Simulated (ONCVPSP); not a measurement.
# Selenium: generating and testing an ONCV potential

Aim: build the potential from the settings below, then test how well it stands in for the atom: other configurations, scattering, ghost states and the plane-wave cutoff that it needs.

Program: ONCVPSP 4.0.1. Reference atom: PBE, scalar-relativistic, spherical and spin-unpolarised. All values are calculated.

### Step 1. Settings

The settings as typed:

```json
{"element": "selenium (Se, Z = 34)", "type": "optimised norm-conserving Vanderbilt (ONCV)", "frozen core": "[Ne]", "valence charge": "24", "reference configuration": "3s2 3p6 3d10 4s2 4p4", "partial waves": "3s+4s: rc 1.05 bohr, ncon 3, nbas 6, qcut 13.7 1/bohr, 3 projectors, debl 4 Ha; 3p+4p: rc 0.80 bohr, ncon 5, nbas 8, qcut 18.8 1/bohr, 2 projectors; 3d: rc 1.05 bohr, ncon 4, nbas 9, qcut 11.9 1/bohr, 2 projectors, debl 3.5 Ha", "local potential": "polynomial inside 0.50 bohr (lpopt 5, dvloc0 4 Ha)", "core correction": "not asked for"}
```

### Step 2. The generation run

Se.dat reads:

```
# ATOM AND REFERENCE CONFIGURATION
# atsym  z   nc   nv     iexc    psfile
  Se 34.00    3    5        4      upf
#
#   n    l    f
    1    0    2.00
    2    0    2.00
    2    1    6.00
    3    0    2.00
    3    1    6.00
    3    2   10.00
    4    0    2.00
    4    1    4.00
#
# PSEUDOPOTENTIAL AND OPTIMIZATION
# lmax
    2
#
#   l,   rc,      ep,       ncon, nbas, qcut
    0    1.05    0.00    3    6   13.70
    1    0.80    0.00    5    8   18.80
    2    1.05    0.00    4    9   11.90
#
# LOCAL POTENTIAL
# lloc, lpopt,  rc(5),   dvloc0
    4    5    0.50    4.00
#
# VANDERBILT-KLEINMAN-BYLANDER PROJECTORs
# l, nproj, debl
    0    3    4.00
    1    2    2.00
    2    2    3.50
#
# MODEL CORE CHARGE
# icmod, fcfact, rcfact
    0    0.00    0.00
#
# LOG DERIVATIVE ANALYSIS
# epsh1, epsh2, depsh
   -9.00    5.00    0.04
#
# OUTPUT GRID
# rlmax, drl
    6.00    0.01
#
# TEST CONFIGURATIONS
# ncnf
    4
# nvcnf
#   n    l    f
    5
    3    0    2.00
    3    1    6.00
    3    2   10.00
    4    0    2.00
    4    1    3.00
#
    5
    3    0    2.00
    3    1    6.00
    3    2   10.00
    4    0    2.00
    4    1    2.00
#
    5
    3    0    2.00
    3    1    6.00
    3    2   10.00
    4    0    2.00
    4    1    1.00
#
    5
    3    0    2.00
    3    1    6.00
    3    2   10.00
    4    0    2.00
    4    1    3.50
#
```

Launch:

```sh
$ oncvpsp.x < Se.dat > Se.out
```

The output, Se.out (without the consistency checks and plot data):

```text
ONCVPSP  (Optimized Norm-Conservinng Vanderbilt PSeudopotential)
scalar-relativistic version 4.0.1

#   n    l    f        energy (Ha)
    1    0    2.00    -4.5955541E+02
    2    0    2.00    -5.9063462E+01
    2    1    6.00    -5.1949331E+01
    3    0    2.00    -7.8464607E+00
    3    1    6.00    -5.6219110E+00
    3    2   10.00    -1.9523039E+00
    4    0    2.00    -6.3530042E-01
    4    1    4.00    -2.3929200E-01

Reference configufation results
  iterations    24
  all-electron total energy (Ha)   -2.42996348D+03

Begin loop to  construct optimized pseudo wave functions
and semi-local pseudopoentials for all angular momenta

   Wellstate for l =  0  n =  6
     eigenvalue =   3.3647
     asymptotic potential =   3.8647
     half-point radius =  2.8367

Calculating optimized projector #   1

 for l=   0

    Fraction of norm inside rc  0.972466
    Optimizing pswf for qcut=  13.70 a_B^-1,  ecut=  93.88 Ha
    Residual kinetic energy error=  1.51D-07 Ha

    Energy error per electron        Cutoff
         Ha          eV             Ha
         0.01000     0.27211       39.44
         0.00100     0.02721       56.16
         0.00010     0.00272       67.63
         0.00001     0.00027       77.06

Calculating optimized projector #   2

 for l=   0

    Fraction of norm inside rc  0.095050
    Optimizing pswf for qcut=  13.70 a_B^-1,  ecut=  93.88 Ha
    Residual kinetic energy error=  8.05D-08 Ha

    Energy error per electron        Cutoff
         Ha          eV             Ha
         0.01000     0.27211       27.75
         0.00100     0.02721       52.77
         0.00010     0.00272       66.62
         0.00001     0.00027       77.43

Calculating optimized projector #   3

 for l=   0

    Fraction of norm inside rc  0.051365
    Optimizing pswf for qcut=  13.70 a_B^-1,  ecut=  93.88 Ha
    Residual kinetic energy error=  1.51D-07 Ha

    Energy error per electron        Cutoff
         Ha          eV             Ha
         0.01000     0.27211       20.59
         0.00100     0.02721       53.75
         0.00010     0.00272       68.30
         0.00001     0.00027       79.21

Calculating optimized projector #   1

 for l=   1

    Fraction of norm inside rc  0.829438
    Optimizing pswf for qcut=  18.77 a_B^-1,  ecut= 176.24 Ha
    Residual kinetic energy error=  4.69D-06 Ha

    Energy error per electron        Cutoff
         Ha          eV             Ha
         0.01000     0.27211       55.15
         0.00100     0.02721      120.69
         0.00010     0.00272      147.59
         0.00001     0.00027      168.04

Calculating optimized projector #   2

 for l=   1

    Fraction of norm inside rc  0.029048
    Optimizing pswf for qcut=  18.77 a_B^-1,  ecut= 176.24 Ha
    Residual kinetic energy error=  5.74D-07 Ha

    Energy error per electron        Cutoff
         Ha          eV             Ha
         0.01000     0.27211       40.67
         0.00100     0.02721       56.29
         0.00010     0.00272      122.63
         0.00001     0.00027      150.64

   Wellstate for l =  2  n =  5
     eigenvalue =   1.5477
     asymptotic potential =   2.0477
     half-point radius =  3.6736

Calculating optimized projector #   1

 for l=   2

    Fraction of norm inside rc  0.902633
    Optimizing pswf for qcut=  11.91 a_B^-1,  ecut=  70.98 Ha
    Residual kinetic energy error=  2.61D-03 Ha

    Energy error per electron        Cutoff
         Ha          eV             Ha
         0.01000     0.27211       64.34
         0.00100     0.02721      128.05
         0.00010     0.00272      278.96
         0.00001     0.00027      372.86

Calculating optimized projector #   2

 for l=   2

    Fraction of norm inside rc  0.036720
    Optimizing pswf for qcut=  11.91 a_B^-1,  ecut=  70.98 Ha
    Residual kinetic energy error=  1.22D-03 Ha

    Energy error per electron        Cutoff
         Ha          eV             Ha
         0.01000     0.27211       59.00
         0.00100     0.02721       72.52
         0.00010     0.00272      200.87
         0.00001     0.00027      338.22

Construct Vanderbilt / Kleinmman-Bylander projectors

B matrix Hermiticity error, ll=   0
   1   2    1.6692E-03
   1   3    1.7613E-03
   2   3   -2.6595E-04

  Orthonormal projector coefficients  4.3334E+01  9.5728E+00  9.4780E-01

B matrix Hermiticity error, ll=   1
   1   2    9.5532E-04

  Orthonormal projector coefficients  2.3092E+01  3.2400E+00

B matrix Hermiticity error, ll=   2
   1   2   -4.5400E-04

  Orthonormal projector coefficients -1.1944E+01 -9.1997E+00

Pseudoatom total energy -360.065483

Diagnostic tests using Vanderbilt-Kleinman-Bylander pseudopotentials
  1 or more projectors used as specified by nproj input data

   l    rcore       rmatch      e in        delta e   norm test  slope test

   0   1.0546711   1.0866932  -7.8464607   0.0000216   1.0003909   1.0003491
   0   1.0546711   1.0866932  -0.6353004   0.0000238   1.0000810   1.0000516
   0   1.0546711   1.0866932   3.3646996   0.0002371   1.0004712   1.0004712

   1   0.8009584   0.8252772  -5.6219110  -0.0000107   1.0003178   1.0003802
   1   0.8009584   0.8252772  -0.2392920   0.0000423   1.0002705   1.0002006

   2   1.0546711   1.0866932  -1.9523039  -0.0000217   1.0002512   1.0002826
   2   1.0546711   1.0866932   1.5476961   0.0000921   1.0004140   1.0004140

 Testing for bound ghosts
   n   l    E NL Schr. Eq   E Basis Diag.   E Cutoff

   1   0       -7.846439       -7.846429    171.49
   2   0       -0.635277       -0.545946    171.49

   2   1       -5.621922       -5.621722    472.62
   3   1       -0.239250        0.459996    472.62

   3   2       -1.952326       -1.952095    399.36

 Testing for highly-localized positive-energy ghosts
       l    <radius>/rc     E Basis Diag.   E Cutoff

       0        0.799054       35.468587    171.49  WARNING - GHOST(+)

Test configuration 0

   n   l     f        eae           eps        diff
   1   0  2.0000 -459.55540933
   2   0  2.0000  -59.06346228
   2   1  6.0000  -51.94933099
   3   0  2.0000   -7.84646070   -7.84643915    2.16D-05
   3   1  6.0000   -5.62191104   -5.62192178   -1.07D-05
   3   2 10.0000   -1.95230395   -1.95232568   -2.17D-05
   4   0  2.0000   -0.63530042   -0.63527667    2.38D-05
   4   1  4.0000   -0.23929200   -0.23924975    4.23D-05

    Total energies and differences
      AE_ref= -2.42996348D+03  AE_tst= -2.42996348D+03  dif=  0.00D+00
      PS_ref= -3.60065483D+02  PS_tst= -3.60065483D+02  dif= -1.14D-13
      PSP excitation error=  1.14D-13

Test configuration 1

   n   l     f        eae           eps        diff
   1   0  2.0000 -459.94626711
   2   0  2.0000  -59.45124352
   2   1  6.0000  -52.33751397
   3   0  2.0000   -8.23244357   -8.23277073   -3.27D-04
   3   1  6.0000   -6.00783338   -6.00797305   -1.40D-04
   3   2 10.0000   -2.33760164   -2.33758449    1.72D-05
   4   0  2.0000   -0.98705246   -0.98703093    2.15D-05
   4   1  3.0000   -0.56618812   -0.56612370    6.44D-05

    Total energies and differences
      AE_ref= -2.42996348D+03  AE_tst= -2.42956493D+03  dif=  3.99D-01
      PS_ref= -3.60065483D+02  PS_tst= -3.59666925D+02  dif=  3.99D-01
      PSP excitation error= -8.48D-06

Test configuration 2

   n   l     f        eae           eps        diff
   1   0  2.0000 -460.40626776
   2   0  2.0000  -59.90500246
   2   1  6.0000  -52.79205652
   3   0  2.0000   -8.68249154   -8.68360382   -1.11D-03
   3   1  6.0000   -6.45771085   -6.45820053   -4.90D-04
   3   2 10.0000   -2.78616712   -2.78612138    4.57D-05
   4   0  2.0000   -1.38307407   -1.38309347   -1.94D-05
   4   1  2.0000   -0.93578866   -0.93571290    7.58D-05

    Total energies and differences
      AE_ref= -2.42996348D+03  AE_tst= -2.42881713D+03  dif=  1.15D+00
      PS_ref= -3.60065483D+02  PS_tst= -3.58919085D+02  dif=  1.15D+00
      PSP excitation error= -5.51D-05

Test configuration 3

   n   l     f        eae           eps        diff
   1   0  2.0000 -460.92534538
   2   0  2.0000  -60.41417354
   2   1  6.0000  -53.30244946
   3   0  2.0000   -9.18567668   -9.18809550   -2.42D-03
   3   1  6.0000   -6.96057891   -6.96169307   -1.11D-03
   3   2 10.0000   -3.28692252   -3.28687455    4.80D-05
   4   0  2.0000   -1.81255605   -1.81268019   -1.24D-04
   4   1  1.0000   -1.33821102   -1.33814993    6.11D-05

    Total energies and differences
      AE_ref= -2.42996348D+03  AE_tst= -2.42768273D+03  dif=  2.28D+00
      PS_ref= -3.60065483D+02  PS_tst= -3.57784577D+02  dif=  2.28D+00
      PSP excitation error= -1.60D-04

Test configuration 4

   n   l     f        eae           eps        diff
   1   0  2.0000 -459.74127619
   2   0  2.0000  -59.24815080
   2   1  6.0000  -52.13417662
   3   0  2.0000   -8.03046385   -8.03056796   -1.04D-04
   3   1  6.0000   -5.80589545   -5.80594656   -5.11D-05
   3   2 10.0000   -2.13605401   -2.13605557   -1.56D-06
   4   0  2.0000   -0.80469483   -0.80466856    2.63D-05
   4   1  3.5000   -0.39655699   -0.39650296    5.40D-05

    Total energies and differences
      AE_ref= -2.42996348D+03  AE_tst= -2.42980510D+03  dif=  1.58D-01
      PS_ref= -3.60065483D+02  PS_tst= -3.59907109D+02  dif=  1.58D-01
      PSP excitation error= -4.99D-07
```

Wall time 7.3 s (1 thread, shared host).

All-electron and pseudo partial waves u(r) = r·R(r), from the program's wave files:

| r (bohr) | 3p AE | 3p PS |
| --- | --- | --- |
| 0.053 | -0.5063 | 0.0394 |
| 0.105 | -0.7559 | 0.1503 |
| 0.158 | -0.5131 | 0.3259 |
| 0.210 | -0.0431 | 0.5412 |
| 0.262 | 0.4488 | 0.7743 |
| 0.315 | 0.8634 | 1.0017 |
| 0.368 | 1.1555 | 1.1917 |
| 0.420 | 1.3271 | 1.3234 |
| 0.473 | 1.4033 | 1.3924 |
| 0.525 | 1.4055 | 1.3987 |
| 0.578 | 1.3571 | 1.3547 |
| 0.630 | 1.2773 | 1.2767 |
| 0.683 | 1.1772 | 1.1769 |
| 0.735 | 1.0704 | 1.0701 |
| 0.788 | 0.9601 | 0.9598 |
| 0.840 | 0.8548 | 0.8546 |
| 0.893 | 0.7535 | 0.7533 |
| 0.945 | 0.6616 | 0.6614 |
| 0.998 | 0.5764 | 0.5762 |
| 1.050 | 0.5013 | 0.5011 |
| 1.102 | 0.4344 | 0.4342 |
| 1.155 | 0.3741 | 0.3740 |
| 1.208 | 0.3214 | 0.3213 |
| 1.260 | 0.2763 | 0.2762 |
| 1.313 | 0.2363 | 0.2362 |
| 1.365 | 0.2023 | 0.2022 |

### Step 3. Transferability, from the output's test configurations

The tests as a table, with energies relative to 3s2 3p6 3d10 4s2 4p4.

```tsv
valence configuration	charge	ΔE all-electron (eV)	error AE − PS (meV)
3s2 3p6 3d10 4s2 4p3	+1	10.845	-0.2
3s2 3p6 3d10 4s2 4p2	+2	31.194	-1.5
3s2 3p6 3d10 4s2 4p1	+3	62.062	-4.4
3s2 3p6 3d10 4s2 4p3.5	+0.5	4.310	0.0
```

### Step 4. Scattering by logarithmic derivatives

Taken from the files of the generation run. The phase is arctan(r·R′/R) of the radial function R, unwrapped, with energies in Ha. A pole is an energy at which the radial function vanishes at the test radius. The pseudo phase is shifted by a multiple of π to meet the all-electron one at the reference energy. Levels narrower than the energy grid can be missing from the poles. The last column is the largest difference on the grid between −0.5 and +0.5 Ha.

| channel | radius (bohr) | reference (Ha) | poles AE | poles PS | window around the reference with phases within 0.05 rad (Ha) | largest difference near zero (rad) |
| --- | --- | --- | --- | --- | --- | --- |
| s | 1.07 | -0.64 | -7.25 | -7.25 | the whole range | 0.000 |
| p | 0.81 | -0.24 | -2.20 | -2.20 | the whole range | 0.000 |
| d | 1.07 | -1.95 | -1.07 | -1.08 | the whole range | 0.000 |

Phases (rad) along the scan:

| E (Ha) | s AE | s PS | d AE | d PS |
| --- | --- | --- | --- | --- |
| -8.96 | 0.455 | 0.456 | 1.266 | 1.265 |
| -8.24 | -0.987 | -0.987 | 1.245 | 1.244 |
| -7.52 | -1.494 | -1.494 | 1.219 | 1.218 |
| -6.80 | -1.653 | -1.653 | 1.186 | 1.185 |
| -6.08 | -1.739 | -1.739 | 1.141 | 1.140 |
| -5.36 | -1.801 | -1.801 | 1.077 | 1.076 |
| -4.64 | -1.856 | -1.856 | 0.973 | 0.972 |
| -3.92 | -1.912 | -1.912 | 0.772 | 0.771 |
| -3.20 | -1.976 | -1.976 | 0.267 | 0.265 |
| -2.48 | -2.055 | -2.055 | -0.754 | -0.754 |
| -1.76 | -2.158 | -2.158 | -1.339 | -1.339 |
| -1.04 | -2.305 | -2.305 | -1.579 | -1.579 |
| -0.32 | -2.522 | -2.522 | -1.719 | -1.719 |
| 0.40 | -2.844 | -2.844 | -1.831 | -1.831 |
| 1.12 | -3.260 | -3.260 | -1.944 | -1.944 |
| 1.84 | -3.661 | -3.661 | -2.082 | -2.082 |
| 2.56 | -3.956 | -3.956 | -2.280 | -2.280 |
| 3.28 | -4.153 | -4.153 | -2.592 | -2.593 |
| 4.00 | -4.284 | -4.284 | -3.064 | -3.069 |
| 4.72 | -4.377 | -4.377 | -3.579 | -3.587 |

### Step 5. Plane-wave cutoff and ghosts

From the same output: the cutoffs (Ha) at which the residual kinetic energy of the hardest occupied pseudo-wave falls to 1 and 0.1 mHa per electron are 128 Ha and 279 Ha.

The program's own ghost test: no bound ghost flagged; GHOST(+) flagged for s at 965.1 eV.

Cutoff (Ha) at which the first wave of each channel reaches a given error (Ha per electron):

| error | s | p | d |
| --- | --- | --- | --- |
| 1.0e-02 | 39.4 | 55.1 | 64.3 |
| 3.2e-03 | 48.7 | 100.1 | 70.1 |
| 1.0e-03 | 56.2 | 120.7 | 128.1 |
| 3.2e-04 | 62.4 | 135.3 | 252.2 |
| 1.0e-04 | 67.6 | 147.6 | 279.0 |
| 3.2e-05 | 72.9 | 157.5 | 303.1 |
| 1.0e-05 | 77.1 | 168.0 | 372.9 |

### Step 6. Results

| quantity | value |
| --- | --- |
| cutoffs for 1 and 0.1 mHa per electron, occupied waves | 128 Ha and 279 Ha |
| bound ghosts | none found |
| GHOST(+) flags | s at 965 eV |
| largest test error (AE − PS) | -4.4 meV, for 3s2 3p6 3d10 4s2 4p1 |
| largest phase difference near zero energy, channels read | 0.000 rad |

The worst unpolarised test, 3s2 3p6 3d10 4s2 4p1, is off by 4.4 meV on 62.1 eV; by total energies transferability rates as very good. By its cutoff, 128 Ha for the looser tolerance, it is very hard. No bound ghost shows below the valence levels. Near zero energy the phases of the channels with partial waves agree within 0.001 rad. The program also flags highly localised states, GHOST(+) (s).
